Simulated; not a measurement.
Predict the output of the script below (unnamed code's Python interface).

`bde_ch6algesb.py`:
```python
"""Cost of removing each kind of hydrogen from CH6AlGeSb, fragments frozen."""

import dft as az


def energy_of(molecule, charge=0, unpaired=0):
    calc = molecule.calculation().basis(gaussian="def2-TZVP").functional("cam_b3lyp")
    if charge:
        calc = calc.charge(charge)
    if unpaired:
        calc = calc.spin("collinear", total=unpaired)
    report = calc.run().report
    if report["published_state_doubts"]:
        print("  doubts:", report["published_state_doubts"])
    return report["free_energy_ev"]

def without(molecule, index):
    rest = az.Crystal.molecule()
    for i, site in enumerate(molecule.cartesian_sites):
        if i != index:
            rest = rest.atom(site.symbol, site.position_ang)
    return rest

molecule = (
    az.Crystal.molecule()
    .atom("C", (-1.0441, 0.9293, -1.0662))
    .atom("Sb", (0.8851, 0.1332, -1.3341))
    .atom("Al", (0.2622, -1.9694, 0.2149))
    .atom("Ge", (1.3897, 0.1017, 1.1643))
    .atom("H", (-1.8374, 0.1516, -1.0075))
    .atom("H", (-1.1229, 1.6192, -0.1663))
    .atom("H", (-1.312, 1.6022, -1.9561))
    .atom("H", (-0.2668, -3.4212, 0.4142))
    .atom("H", (0.3457, 0.9285, 2.0939))
    .atom("H", (2.7836, -0.1261, 1.6459))
)

whole = energy_of(molecule, 0)
hydrogen = energy_of(az.Crystal.molecule().atom("H", (0, 0, 0)), 0, 1)
print(f"E(molecule) = {whole:.5f} eV, E(H) = {hydrogen:.5f} eV")
for index in [6, 7, 9]:
    radical = energy_of(without(molecule, index), 0, 1)
    print(f"H{index}: homolysis {23.060548 * (radical + hydrogen - whole):.1f} kcal/mol")
    anion = energy_of(without(molecule, index), -1)
    print(f"H{index}: loss of a proton {23.060548 * (anion - whole):.1f} kcal/mol")
```

Running `python bde_ch6algesb.py` prints:
```text
E(molecule) = -70789.51726 eV, E(H) = -13.57334 eV
H6: homolysis 106.5 kcal/mol
H6: loss of a proton 389.9 kcal/mol
H7: homolysis 72.3 kcal/mol
H7: loss of a proton 343.7 kcal/mol
H9: homolysis 72.2 kcal/mol
H9: loss of a proton 348.3 kcal/mol
```

Caveats:
- Total energies depend on the basis set; only differences at equal settings carry meaning.
- The geometry is a force-field or estimated start, not a minimum of this method, and the basis set is short of its limit. All parts are taken at fixed geometry, without zero-point energy.
- def2 sets replace the cores of elements past krypton by effective core potentials.
- The spin-orbit lowering of heavy atoms is left out.
- Anions want diffuse functions, which this basis lacks.
- Wall time of the script: 3.2 min on 1 thread of Arm Neoverse V2, on a shared host, peak memory 1.4 GiB.
